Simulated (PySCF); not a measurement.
# C7H10O2− (doublet): open-shell or spin-flip excitations

Aim: compute the open-shell or spin-flip excitations of C7H10O2− (doublet) (`C=C(/C=C/CC)C(=O)O`).

Programs: PySCF 2.14.0, with routines of our own; each step states its level. All values are computed. Atoms count from 0.

### Step 1. The system as given

19 atoms, charge -1, multiplicity 2; geometry from: GFN2-xTB.

### Step 2. Open-shell or spin-flip excitations: unrestricted TDA B3LYP/def2-SVP in cyclohexane

The job: settings as JSON, then the geometry in Å.

```
{"job": {"kind": "uabs", "xc": "B3LYP", "basis": "def2-SVP", "nstates": 10, "tda": true, "solvent": "cyclohexane", "pol": false}, "charge": -1, "multiplicity": 2}
C      2.469022    -0.255936    -1.454679
C      1.641821    -0.080022    -0.342427
C      0.256712     0.249035    -0.553303
C     -0.703951     0.479049     0.358732
C     -2.127967     0.780742     0.002787
C     -3.062924    -0.369477     0.394029
C      2.153467    -0.231397     0.972628
O      1.579312    -0.117446     2.071646
O      3.524011    -0.566179     1.030347
H      2.081404    -0.138938    -2.454942
H      3.506828    -0.510243    -1.350838
H     -0.022477     0.319365    -1.605150
H     -0.473729     0.417192     1.409422
H     -2.213433     0.960482    -1.074133
H     -2.465774     1.689201     0.519582
H     -2.772089    -1.278121    -0.129373
H     -4.101761    -0.139813     0.148135
H     -2.992693    -0.558388     1.463486
H      3.714418    -0.639855     1.974858
```

With the program's defaults for keys left out, this is: unrestricted TDA B3LYP/def2-SVP, vertical, IEF-PCM cyclohexane (non-equilibrium linear response), core orbitals frozen in the response.

Launch:

```bash
> OMP_NUM_THREADS=1 python excited_run.py task.json out
```

This one command runs all jobs of the session in turn.

Log:

```text
coarse grid: 15976 points
cycle   1  E = -422.5857340307  dE =  1.112e+00  |g| = 7.599e-01  |ddm| = 3.386e+00
cycle   2  E = -422.2338571569  dE =  3.519e-01  |g| = 1.220e+00  |ddm| = 2.440e+00
cycle   3  E = -422.8042773958  dE = -5.704e-01  |g| = 2.597e-01  |ddm| = 1.670e+00
cycle   4  E = -422.8331645508  dE = -2.889e-02  |g| = 5.331e-02  |ddm| = 3.337e-01
cycle   5  E = -422.8340407294  dE = -8.762e-04  |g| = 2.765e-02  |ddm| = 7.387e-02
cycle   6  E = -422.8344109237  dE = -3.702e-04  |g| = 4.133e-03  |ddm| = 3.796e-02
cycle   7  E = -422.8344252724  dE = -1.435e-05  |g| = 2.815e-03  |ddm| = 8.873e-03
cycle   8  E = -422.8344308703  dE = -5.598e-06  |g| = 9.418e-04  |ddm| = 5.081e-03
final grid: 154592 points
cycle   9  E = -422.9259780838  dE = -5.303e-05  |g| = 3.859e-03  |ddm| = 3.405e-02
cycle  10  E = -422.9259742822  dE =  3.802e-06  |g| = 4.840e-03  |ddm| = 1.028e-02
cycle  11  E = -422.9259859086  dE = -1.163e-05  |g| = 1.021e-03  |ddm| = 6.144e-03
cycle  12  E = -422.9259863285  dE = -4.198e-07  |g| = 1.949e-04  |ddm| = 1.257e-03
cycle  13  E = -422.9259863438  dE = -1.532e-08  |g| = 1.404e-04  |ddm| = 3.239e-04
cycle  14  E = -422.9259863538  dE = -9.996e-09  |g| = 3.373e-05  |ddm| = 1.624e-04
cycle  15  E = -422.9259863549  dE = -1.149e-09  |g| = 2.262e-05  |ddm| = 8.196e-05
cycle  16  E = -422.9259863554  dE = -4.411e-10  |g| = 7.698e-06  |ddm| = 4.706e-05
converged SCF energy = -422.9259863554

<S^2> of the reference = 0.7561 (exact 0.7500)

Excitations
state   eV       nm        f      <S^2>   main configurations
  1   2.2914    541.1   0.09731   0.904   Ha->La 0.94
  2   3.2386    382.8   0.00696   0.827   Ha->L+1a 0.96
  3   3.6193    342.6   0.00052   0.800   Ha->L+2a 0.88, Ha->L+3a 0.11
  4   3.7080    334.4   0.00185   0.789   Ha->L+3a 0.83, Ha->L+2a 0.10
  5   3.8181    324.7   0.13240   1.182   Hb->Lb 0.76, H-1a->La 0.10
  6   4.3832    282.9   0.00427   0.806   Ha->L+4a 0.94
  7   4.5037    275.3   0.02181   1.699   Hb->L+1b 0.29, Ha->L+5a 0.29, H-1a->La 0.18
  8   4.5201    274.3   0.00708   1.178   Ha->L+5a 0.40, Ha->L+6a 0.23, Hb->L+1b 0.12
  9   4.7388    261.6   0.00004   0.959   H-1b->Lb 0.82, H-1b->L+1b 0.12
 10   4.9414    250.9   0.03670   0.845   Ha->L+6a 0.69, Ha->L+5a 0.24
```

Wall time 48 s (1 thread of Arm Neoverse V1, shared host); peak memory 0.88 GiB.

From this job:

```
quantity  value
    ⟨S²⟩  0.756
```

Löwdin spin populations:

C0 0.58; C1 0.07; C2 0.00; C3 0.08; C4 0.00; C5 0.01; C6 0.14; O7 0.11; O8 0.01; H9 0.00; H10 0.00; H11 0.00; H12 0.00; H13 0.00; H14 0.00; H15 0.00; H16 0.00; H17 0.00; H18 0.00

### Step 3. Open-shell or spin-flip excitations: unrestricted TDA B3LYP/def2-SVP

The job, as its differences from that of step 2:

```diff
@@ -1,2 +1,2 @@
-{"job": {"kind": "uabs", "xc": "B3LYP", "basis": "def2-SVP", "nstates": 10, "tda": true, "solvent": "cyclohexane", "pol": false}, "charge": -1, "multiplicity": 2}
+{"job": {"kind": "uabs", "xc": "B3LYP", "basis": "def2-SVP", "nstates": 10, "tda": true}, "charge": -1, "multiplicity": 2}
 C      2.469022    -0.255936    -1.454679
```

Method: unrestricted TDA B3LYP/def2-SVP, vertical, gas phase, core orbitals frozen in the response.

Log:

```text
coarse grid: 15976 points
cycle   1  E = -422.5342143310  dE =  1.163e+00  |g| = 7.662e-01  |ddm| = 3.386e+00
cycle   2  E = -422.0984341982  dE =  4.358e-01  |g| = 1.286e+00  |ddm| = 3.480e+00
cycle   3  E = -422.7503778125  dE = -6.519e-01  |g| = 3.057e-01  |ddm| = 2.726e+00
cycle   4  E = -422.7905553638  dE = -4.018e-02  |g| = 5.883e-02  |ddm| = 4.014e-01
cycle   5  E = -422.7916679872  dE = -1.113e-03  |g| = 3.055e-02  |ddm| = 9.242e-02
cycle   6  E = -422.7921300878  dE = -4.621e-04  |g| = 5.603e-03  |ddm| = 4.468e-02
cycle   7  E = -422.7921522941  dE = -2.221e-05  |g| = 3.992e-03  |ddm| = 1.412e-02
cycle   8  E = -422.7921625674  dE = -1.027e-05  |g| = 1.471e-03  |ddm| = 8.238e-03
cycle   9  E = -422.7921644391  dE = -1.872e-06  |g| = 8.390e-04  |ddm| = 3.985e-03
final grid: 154592 points
cycle  10  E = -422.8837494939  dE = -5.134e-05  |g| = 4.054e-03  |ddm| = 3.417e-02
cycle  11  E = -422.8837415116  dE =  7.982e-06  |g| = 5.581e-03  |ddm| = 1.217e-02
cycle  12  E = -422.8837580683  dE = -1.656e-05  |g| = 1.052e-03  |ddm| = 7.988e-03
cycle  13  E = -422.8837586279  dE = -5.597e-07  |g| = 1.440e-04  |ddm| = 1.597e-03
cycle  14  E = -422.8837586329  dE = -4.951e-09  |g| = 1.223e-04  |ddm| = 2.640e-04
cycle  15  E = -422.8837586389  dE = -6.059e-09  |g| = 3.382e-05  |ddm| = 1.347e-04
cycle  16  E = -422.8837586395  dE = -5.623e-10  |g| = 1.902e-05  |ddm| = 6.295e-05
converged SCF energy = -422.8837586395

Static polarisability (au): isotropic 106.241, principal 53.322 102.876 162.524

<S^2> of the reference = 0.7559 (exact 0.7500)

Excitations
state   eV       nm        f      <S^2>   main configurations
  1   2.2183    558.9   0.09371   0.889   Ha->La 0.93
  2   2.7764    446.6   0.00524   0.854   Ha->L+1a 0.94
  3   3.2818    377.8   0.00047   0.801   Ha->L+2a 0.81, Ha->L+3a 0.18
  4   3.3897    365.8   0.00083   0.793   Ha->L+3a 0.78, Ha->L+2a 0.15
  5   3.8304    323.7   0.02016   0.875   Ha->L+4a 0.81, Hb->Lb 0.11
  6   3.8995    317.9   0.09588   1.157   Hb->Lb 0.62, Ha->L+4a 0.14
  7   4.1541    298.5   0.00181   0.802   Ha->L+6a 0.52, Ha->L+5a 0.39
  8   4.3333    286.1   0.01545   1.048   Ha->L+5a 0.46, Ha->L+6a 0.36
  9   4.5492    272.5   0.03019   1.815   Hb->L+1b 0.32, H-1a->La 0.17, Hb->L+2b 0.12, Ha->L+5a 0.11
 10   4.7367    261.8   0.00006   1.003   H-1b->Lb 0.73, H-1b->L+1b 0.15
```

It took 60 s on 1 thread of Arm Neoverse V1, shared host; peak memory 0.7 GiB.

Warnings kept with the result: the highest occupied orbital has positive energy: the anion is not bound at this level.

From this job:

```
quantity  value
    ⟨S²⟩  0.756
```

### Step 4. What came out

```
                                                                                                      quantity                        value
lowest and brightest state of nearly pure spin, of 10 (step 2, unrestricted TDA B3LYP/def2-SVP in cyclohexane)  2.29 eV; 2.29 eV, f = 0.097
               lowest and brightest state of nearly pure spin, of 10 (step 3, unrestricted TDA B3LYP/def2-SVP)  2.22 eV; 2.22 eV, f = 0.094
```

In words: States whose ⟨S²⟩ lies well above the reference's are mixtures of spin states, an artefact of the unrestricted response, and are left out of the summary. For an anion in the gas phase, states above the energy of detachment are held by the basis alone, so excitations and responses hang on it. The lowest state of nearly pure spin runs from 2.22 to 2.29 eV over the runs.
